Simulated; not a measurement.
# Na3SmP2: what a guessed cell relaxes into, part 3 of 4

Where does this trial cell of Na3SmP2 go when cell and atoms are let free?

DFT PBE, scalar-relativistic, plane waves, PAW; 4f electrons in the core of a trivalent norm-conserving potential. The steps go on from the part before.

### 4 Another rough relaxation

The end of the coarse run is made exact in the group found at a tolerance of 0.06 Å and reduced to its primitive cell.

input.yaml reads:

```yaml
crystal:
  lattice:
    - [7.3046806535, 0.0, 0.0]
    - [-3.6523403267, 6.3260390124, 0.0]
    - [0.0, 0.0, 3.4831986064]
  atoms:
    - { symbol: Na, position: [0.5, 0.0, 0.0] }
    - { symbol: Na, position: [0.0, 0.5, 0.0] }
    - { symbol: Na, position: [0.5, 0.5, 0.0] }
    - { symbol: Sm, position: [0.0, 0.0, 0.0] }
    - { symbol: P, position: [0.3333333333, 0.6666666667, 0.5] }
    - { symbol: P, position: [0.6666666667, 0.3333333333, 0.5] }
basis:
  ecutwfc: 690
kpoints:
  mp_grid: { grid: [3, 3, 6] }
hamiltonian:
  xc: pbe
  pseudopotentials:
    kind: paw
    paw: { Sm: "pseudopotentials/pbe/nc/lanthanide_3plus/Sm.nc.paw" }
scf:
  occupations: { method: gaussian, width: 0.1 }
  lower_state_search: "off"
output:
  forces: true
  stress: true
  eigenvalues: true
relax:
  adjacent_minimum: "off"
  f_tol: 0.04
  max_steps: 70
  cell: { stress_tol: 0.4 }
```

Run with:

```bash
dft run input.yaml --threads 1 --pin off --max-ram 2560MiB --backend cpu --events-out ev --progress --plain --runs-dir out
```

The log of the run:

```text
Warning: RAYON_NUM_THREADS=1 ignored (pool sized by the plan → 1); use --threads N
Sm: read from a norm-conserving record beside PAW files; such a site has no one-centre terms, and under a hybrid no exact exchange with its core (scaled_semilocal), whatever hamiltonian.pseudopotentials.frozen_core_exchange says
Engine: dft, x86_64-unknown-linux-gnu
Pseudopotentials: kind: paw
Pseudopotential: Na, paw, valence charge 9, recommended cutoff 420 eV (normal), Na.paw
Pseudopotential: Sm, nc, valence charge 11, recommended cutoff 680.284656 eV (normal), <dir>
Pseudopotential: P, paw, valence charge 5, recommended cutoff 420 eV (normal), P.paw
Functional definition: PBE
  parameter kappa = 0.804
  parameter beta = 0.06672455060314922
  exchange = pbe_x(kappa = kappa, mu = beta*pi^2/3)
  correlation = pbe_c(beta = beta)
Crystal: 6 atoms, lattice volume = 160.958 Å³
Basis set: ecut = 690 eV, 6651 PW (Γ), exchange–correlation on 128×128×60 points (8 copies of the dense FFT grid, shifted against one another)
Bands: 30, of which v1, the nominal top of the filled ones, is band 24 counted from 1 (23 counted from 0)
Symmetry: 24 space group operations
Space group: P6/mmm (ITA 191), of the structure as read, at distance tolerance 5.4e-5 Å
k-points: 12 of 54
Non-local potential: Na, projectors of the file, l = 0: 3, l = 1: 2, l = 2: 1
Non-local potential: Sm, projectors of the file, l = 0: 2, l = 1: 2, l = 2: 2, l = 3: 1
Non-local potential: P, projectors of the file, l = 0: 2, l = 1: 2, l = 2: 2
PAW form: soft (Blöchl's): semilocal exchange-correlation on the pseudo side does not see the compensation charge
PAW one-centre angular grid: Na, 110 points (default); XC on 64 Gauss nodes
PAW one-centre angular grid: P, 110 points (default); XC on 64 Gauss nodes
Initial density: superposition of atomic densities (chi_scale 0.1, normalization cell, long waves kept (reshape's long-wave potential 0.03 eV rms))
Initial wavefunctions: pseudopotential atomic-orbital guess
Functional: x = pbe(κ = 0.804, μ = 0.2195149727645171), c = pbe(β = 0.06672455060314922)
SCF iter   1: F=—  HF=-7059.414291 eV  |F-HF|=—  |Δ(HF+E_count)|=         —  Δρ=2.74e-2  dr2=3.50e0  ethr=3.10e-3  ⟨swp⟩=6.9  Hψ=1531  notcnv=0
preconditioner: auto → Kerker (q_TF=auto, 2.230 Å⁻¹)  [metal: Δε(μ)=0.096 eV  Ē_g=4.752 eV  σ=0.100 eV  W_gap=0.48  n_scr=32 (ndim 8)  ℏωp=11.7 eV  f_vac=0.000  D(μ)=3.69/eV (n_scr^D=20)]
SCF iter   2: F=—  HF=-7058.972272 eV  |F-HF|=—  |Δ(HF+E_count)|=   4.42e-1  Δρ=1.49e-2  dr2=1.05e0  ethr=3.10e-3  ⟨swp⟩=1.4  Hψ=472  notcnv=0  defer=6
SCF iter   3: F=—  HF=-7058.799753 eV  |F-HF|=—  |Δ(HF+E_count)|=   1.73e-1  Δρ=4.83e-3  dr2=7.25e-2  ethr=2.19e-3  ⟨swp⟩=2.3  Hψ=414  notcnv=0  defer=6
SCF iter   4: F=—  HF=-7058.798083 eV  |F-HF|=—  |Δ(HF+E_count)|=   1.67e-3  Δρ=3.03e-3  dr2=6.94e-2  ethr=1.51e-4  ⟨swp⟩=2.8  Hψ=697  notcnv=0  defer=14
SCF iter   5: F=—  HF=-7058.793092 eV  |F-HF|=—  |Δ(HF+E_count)|=   4.99e-3  Δρ=8.00e-4  dr2=1.30e-3  ethr=1.45e-4  ⟨swp⟩=1.2  Hψ=393  notcnv=0  defer=13
SCF iter   6: F=—  HF=-7058.793989 eV  |F-HF|=—  |Δ(HF+E_count)|=   8.98e-4  Δρ=2.63e-4  dr2=4.65e-4  ethr=2.70e-6  ⟨swp⟩=2.1  Hψ=462  notcnv=0  defer=13
SCF iter   7: F=—  HF=-7058.793987 eV  |F-HF|=—  |Δ(HF+E_count)|=   2.16e-6  Δρ=7.29e-5  dr2=1.79e-5  ethr=9.68e-7  ⟨swp⟩=1.2  Hψ=351  notcnv=0  defer=13
SCF iter   8: F=—  HF=-7058.794059 eV  |F-HF|=—  |Δ(HF+E_count)|=   7.23e-5  Δρ=1.86e-5  dr2=1.59e-6  ethr=3.73e-8  ⟨swp⟩=2.1  Hψ=590  notcnv=0  defer=14
SCF iter   9: F=—  HF=-7058.794060 eV  |F-HF|=—  |Δ(HF+E_count)|=   1.87e-7  Δρ=6.86e-6  dr2=3.71e-7  ethr=3.31e-9  ⟨swp⟩=1.2  Hψ=395  notcnv=0  defer=14
SCF iter  10: F=-7058.794060 eV  HF=-7058.794060 eV  |F-HF|=1.35e-9  |Δ(HF+E_count)|=   7.79e-9  Δρ=1.56e-6  dr2=6.82e-9  ethr=2.08e-10  ⟨swp⟩=12.4  Hψ=1774  notcnv=0
SCF 1 converged in 10 iterations: F = -7058.794060 eV  dr2 = 6.82e-9
relax step   1: F+E_penalty+E_count = -7058.79405959 eV  Δ(F+E_penalty+E_count) = +0.000e0 eV  max|allowed force component| = 4.934e-17 eV/Å  Δτ_max = 0.0000 Å  P = +0.827 GPa  Ω = 160.958 Å³  (10 SCF iters, dr2 threshold 1.00e-7 eV, accepted)
Crystal: 6 atoms, lattice volume = 164.597 Å³
Basis set: ecut = 690 eV, 6855 PW (Γ), exchange–correlation on 128×128×60 points (8 copies of the dense FFT grid, shifted against one another)
Initial density: handed on by an earlier stage of this run
Initial wavefunctions: those handed on with the density
iter 1 solved again at ethr=2.53e-5 eV; its pass at ethr=3.10e-3 eV (dr2=1.21e-2 eV) is discarded
SCF iter   1: F=—  HF=-7058.808248 eV  |F-HF|=—  |Δ(HF+E_count)|=         —  Δρ=1.41e-3  dr2=1.20e-2  ethr=2.53e-5  ⟨swp⟩=1.6  Hψ=1960  notcnv=0
preconditioner: auto → Kerker (q_TF=auto, 2.222 Å⁻¹)  [metal: Δε(μ)=0.089 eV  Ē_g=4.257 eV  σ=0.100 eV  W_gap=0.42  n_scr=32 (ndim 8)  ℏωp=11.6 eV  f_vac=0.000  D(μ)=4.27/eV (n_scr^D=32)]
SCF iter   2: F=—  HF=-7058.806992 eV  |F-HF|=—  |Δ(HF+E_count)|=   1.26e-3  Δρ=6.94e-4  dr2=1.51e-3  ethr=2.50e-5  ⟨swp⟩=1.2  Hψ=363  notcnv=0
SCF iter   3: F=—  HF=-7058.806682 eV  |F-HF|=—  |Δ(HF+E_count)|=   3.10e-4  Δρ=3.10e-4  dr2=3.94e-4  ethr=3.15e-6  ⟨swp⟩=1.6  Hψ=392  notcnv=0
SCF iter   4: F=—  HF=-7058.806662 eV  |F-HF|=—  |Δ(HF+E_count)|=   1.98e-5  Δρ=9.23e-5  dr2=2.79e-5  ethr=8.21e-7  ⟨swp⟩=2.1  Hψ=467  notcnv=0
SCF iter   5: F=—  HF=-7058.806659 eV  |F-HF|=—  |Δ(HF+E_count)|=   2.57e-6  Δρ=2.47e-5  dr2=1.59e-6  ethr=5.81e-8  ⟨swp⟩=2.0  Hψ=545  notcnv=0
SCF iter   6: F=-7058.806659 eV  HF=-7058.806659 eV  |F-HF|=9.88e-8  |Δ(HF+E_count)|=   9.29e-8  Δρ=1.27e-5  dr2=2.30e-7  ethr=1.25e-9  ⟨swp⟩=7.7  Hψ=1707  notcnv=0
SCF 2 converged in 6 iterations: F = -7058.806659 eV  dr2 = 2.30e-7
relax step   2: F+E_penalty+E_count = -7058.80665900 eV  Δ(F+E_penalty+E_count) = -1.260e-2 eV  max|allowed force component| = 2.760e-16 eV/Å  Δτ_max = 0.0000 Å  P = +0.108 GPa  Ω = 164.597 Å³  energy of the carried Pulay correction = -3.167e-5 eV  (6 SCF iters, dr2 threshold 6.00e-7 eV, accepted)
Basis set: ecut = 690 eV, 6855 PW (Γ), exchange–correlation on 128×128×64 points (8 copies of the dense FFT grid, shifted against one another)
Initial wavefunctions: pseudopotential atomic-orbital guess (no wavefunctions were taken with the density)
iter 1 solved again at ethr=1.12e-7 eV; its pass at ethr=3.10e-3 eV (dr2=5.39e-5 eV) is discarded
SCF iter   1: F=—  HF=-7058.806570 eV  |F-HF|=—  |Δ(HF+E_count)|=         —  Δρ=1.95e-5  dr2=2.13e-7  ethr=1.12e-7  ⟨swp⟩=4.5  Hψ=2837  notcnv=0
preconditioner: auto → Kerker (q_TF=auto, 2.222 Å⁻¹)  [metal: Δε(μ)=0.056 eV  Ē_g=4.244 eV  σ=0.100 eV  W_gap=0.29  n_scr=32 (ndim 8)  ℏωp=11.6 eV  f_vac=0.000  D(μ)=4.53/eV (n_scr^D=32)]
SCF iter   2: F=—  HF=-7058.806698 eV  |F-HF|=—  |Δ(HF+E_count)|=   1.29e-4  Δρ=9.55e-6  dr2=1.22e-7  ethr=4.44e-10  ⟨swp⟩=2.7  Hψ=689  notcnv=0
SCF iter   3: F=—  HF=-7058.806700 eV  |F-HF|=—  |Δ(HF+E_count)|=   1.63e-6  Δρ=3.86e-6  dr2=3.58e-8  ethr=2.54e-10  ⟨swp⟩=1.0  Hψ=360  notcnv=0
SCF iter   4: F=—  HF=-7058.806700 eV  |F-HF|=—  |Δ(HF+E_count)|=   8.05e-8  Δρ=1.42e-6  dr2=1.11e-8  ethr=7.45e-11  ⟨swp⟩=2.1  Hψ=455  notcnv=0
iter 5 did not close the SCF: its close was put off for the readings that it lacked (scf_convergence_deferred on its scf_iter line)
SCF iter   5: F=-7058.806700 eV  HF=-7058.806700 eV  |F-HF|=6.67e-9  |Δ(HF+E_count)|=  2.65e-10  Δρ=5.87e-7  dr2=4.05e-10  ethr=2.32e-11  ⟨swp⟩=1.6  Hψ=394  notcnv=0
SCF iter   6: F=-7058.806700 eV  HF=-7058.806700 eV  |F-HF|=2.60e-10  |Δ(HF+E_count)|=   6.38e-9  Δρ=1.31e-7  dr2=3.05e-11  ethr=1.00e-12  ⟨swp⟩=4.1  Hψ=1503  notcnv=0
SCF 3 converged in 6 iterations: F = -7058.806700 eV  dr2 = 3.05e-11
relax step   3: F+E_penalty+E_count = -7058.80669992 eV  Δ(F+E_penalty+E_count) = -4.092e-5 eV  max|allowed force component| = 2.483e-16 eV/Å  Δτ_max = 0.0000 Å  P = +0.108 GPa  Ω = 164.597 Å³  stress off target by 2.46e-1 GPa  SCF on the basis re-selected at this cell (its energy is not comparable with the rows above)  (6 SCF iters)
basis re-selected at this cell: Δ(F+E_penalty+E_count) = -4.092e-5 eV, ΔP = +0.001 GPa vs the last step (what re-selecting the basis moved, of the pressure what is left beyond the Pulay correction that the steps carried, after the strain that the cell walked since its last selection, with what the two solves' SCF thresholds leave and, on support functions, any second-order correction that the steps lacked; it is no measure of the basis error at this ecutwfc). The dense FFT grid was sized anew with the basis: this SCF ran on 64×64×32 points, the steps before it on 64×64×30, so part of this shift can come from that change (see relax.cell in the input reference). This SCF's stress stands 2.46e-1 GPa from its target on what of the cell is left free (relax.cell.stress_tol is 4.00e-1 GPa) and its largest allowed force component is 2.48e-16 eV/Å (relax.f_tol is 4.00e-2 eV/Å): within both
SCF converged after 6 iterations
Free energy (F): -7058.806700 eV
Harris-Foulkes:  -7058.806700 eV  (|F-HF|=2.60e-10)
Internal energy: -7058.784030 eV  (E = F + TS)
E sigma→0 (E₀):  -7058.795365 eV
Entropy (-TS):   -0.022670 eV (-3.778 meV/atom)
Fermi energy:    4.655719 eV
--- Per-component energies (eV) ---
  E_band       = -773.736280
  E_kinetic    = 753.728876
  E_local      = -4893.147888  (includes V_loc(G=0)·N_el)
  E_nonlocal   = 447.432734
  E_hartree    = 1751.973693
  E_xc         = -506.591970
  E_vxc        = -451.986200  (∫ρ·V_xc dr)
  E_paw        = -1927.884671  (= ΣΔE_a)
  E_vpaw       = -133.711052  (= ΣTr[D̂ρ^β])
  E_aug_tail   = 0.000006  (compensation charges beyond the density's cutoff)
  E_ewald      = -2684.294809
  E_smearing   = -0.022670  (= −TS)
  E_closure    = 0.000000  (closes the sum)
  Σ components = -7058.806700   (vs F -7058.806700, Δ=0.00e0)
--- Forces (eV/Å), atoms counted from 1 ---
  atom   1  Na     0.00000000     0.00000000     0.00000000
  atom   2  Na    -0.00000000     0.00000000    -0.00000000
  atom   3  Na    -0.00000000    -0.00000000     0.00000000
  atom   4  Sm     0.00000000     0.00000000     0.00000000
  atom   5  P      0.00000000     0.00000000     0.00000000
  atom   6  P     -0.00000000    -0.00000000    -0.00000000
  max |Σ_I F_I| component: 3.70e-17 eV/Å
--- Stress (GPa, compression-positive) ---
        0.039435       0.000000      -0.000000
        0.000000       0.039435       0.000000
       -0.000000       0.000000       0.246446
  P = ⅓ Tr σ = 0.1084 GPa (1.084 kbar)
--- Band table (eV; the first three rows and the last of 12) ---
  k-point 0: bands = ["-46.6504", "-46.6490", "-46.6490", "-38.2765", "-18.6537", "-18.6537", "-18.6358", "-18.5881", "-18.5450", "-18.5442", "-18.5442", "-18.5402", "-18.5402", "-17.6997", "-17.6997", "-17.0335", "-4.8309", "-4.2678", "2.2472", "2.2472", "2.6506", "3.3612", "3.3612", "4.4645", "5.7081", "5.7081", "5.8672", "5.9442", "7.3672", "7.3672"]
  k-point 1: bands = ["-46.6500", "-46.6486", "-46.6486", "-38.2671", "-18.6525", "-18.6525", "-18.6349", "-18.5851", "-18.5564", "-18.5501", "-18.5501", "-18.5428", "-18.5428", "-17.6858", "-17.6858", "-17.1725", "-4.6236", "-4.1167", "2.4984", "2.4984", "3.2258", "3.4853", "3.4853", "4.2653", "4.7843", "5.2175", "5.7413", "5.7413", "6.2718", "6.2718"]
  k-point 2: bands = ["-46.6492", "-46.6478", "-46.6478", "-38.2482", "-18.6500", "-18.6500", "-18.6332", "-18.5790", "-18.5790", "-18.5699", "-18.5699", "-18.5400", "-18.5400", "-17.6579", "-17.6579", "-17.4388", "-4.1273", "-3.7658", "2.3474", "3.1463", "3.1463", "3.1486", "3.6860", "3.6860", "4.8597", "5.4727", "5.4727", "5.6684", "5.6684", "6.2006"]
  k-point 11: bands = ["-46.6482", "-46.6482", "-46.6475", "-38.2387", "-18.6450", "-18.6397", "-18.6397", "-18.5850", "-18.5850", "-18.5799", "-18.5575", "-18.5575", "-18.5394", "-17.6467", "-17.6467", "-17.5668", "-3.6904", "-3.6904", "2.0263", "2.0263", "3.2656", "3.5824", "3.5824", "4.8331", "4.8826", "5.0594", "5.0594", "5.7523", "5.7523", "7.3496"]
--- Relaxed structure (2 steps of the walk, 2 accepted, 1 SCFs on fresh bases) ---
  F+E_penalty+E_count = -7058.80669992 eV   max|allowed force component| = 2.483e-16 eV/Å   (the final SCF, on the basis selected at the relaxed cell)
  cell:  # Å, volume = 164.5967 Å³
    - [7.336841314423094, -2.8994540727383558e-11, -6.896678896611314e-34]
    - [-3.6684206571864375, 6.353890961840109, 6.434689011380867e-34]
    - [-3.2886451114092258e-34, 1.6443225557046129e-34, 3.5307922884405474]
  atoms:
    - { symbol: Na, position: [0.49999999999999994, 4.0389678347315804e-28, -2.1382117680737565e-50] }
    - { symbol: Na, position: [2.9053688202508993e-69, 0.49999999999999994, 1.0691058840368783e-50] }
    - { symbol: Na, position: [0.5, 0.49999999999999994, 0.0] }
    - { symbol: Sm, position: [6.644006721029227e-36, -1.0148161382882573e-35, 0.0] }
    - { symbol: P, position: [0.33333333333333337, 0.6666666666666667, 0.5] }
    - { symbol: P, position: [0.6666666666666667, 0.33333333333333326, 0.5] }
```

Run time: 54 s. Hardware: 1 thread of Intel Xeon at 2.50GHz (Skylake/Cascade Lake), shared host; peak memory 0.53 GiB.

The steps of the relaxation:

| step | energy from step 1 (eV/cell) | largest force component (eV/Å) | pressure (GPa) | volume (Å³) |
| --- | --- | --- | --- | --- |
| 1 | 0.0000 | 0.0000 | 0.83 | 160.96 |
| 2 | -0.0126 | 0.0000 | 0.11 | 164.60 |
| 3 | -0.0126 | 0.0000 | 0.11 | 164.60 |

Step 1 is the start. Step 3 repeats the geometry before it on a plane-wave basis chosen anew for that cell, so its energy need not be comparable with the rows above.

|  | before | after | change |
| --- | --- | --- | --- |
| a (Å) | 7.305 | 7.337 | +0.4 % |
| b (Å) | 7.305 | 7.337 | +0.4 % |
| c (Å) | 3.483 | 3.531 | +1.4 % |
| volume (Å³/atom) | 26.83 | 27.43 | +2.3 % |
| shortest distance (Å) | 2.735 | 2.757 | +0.8 % |
| space group (0.01 Å) | P6/mmm | P6/mmm | same |

Forces and stress were held to the start's 24 operations: a distortion of lower symmetry was not tested.

(Continued in part 4 of 4.)
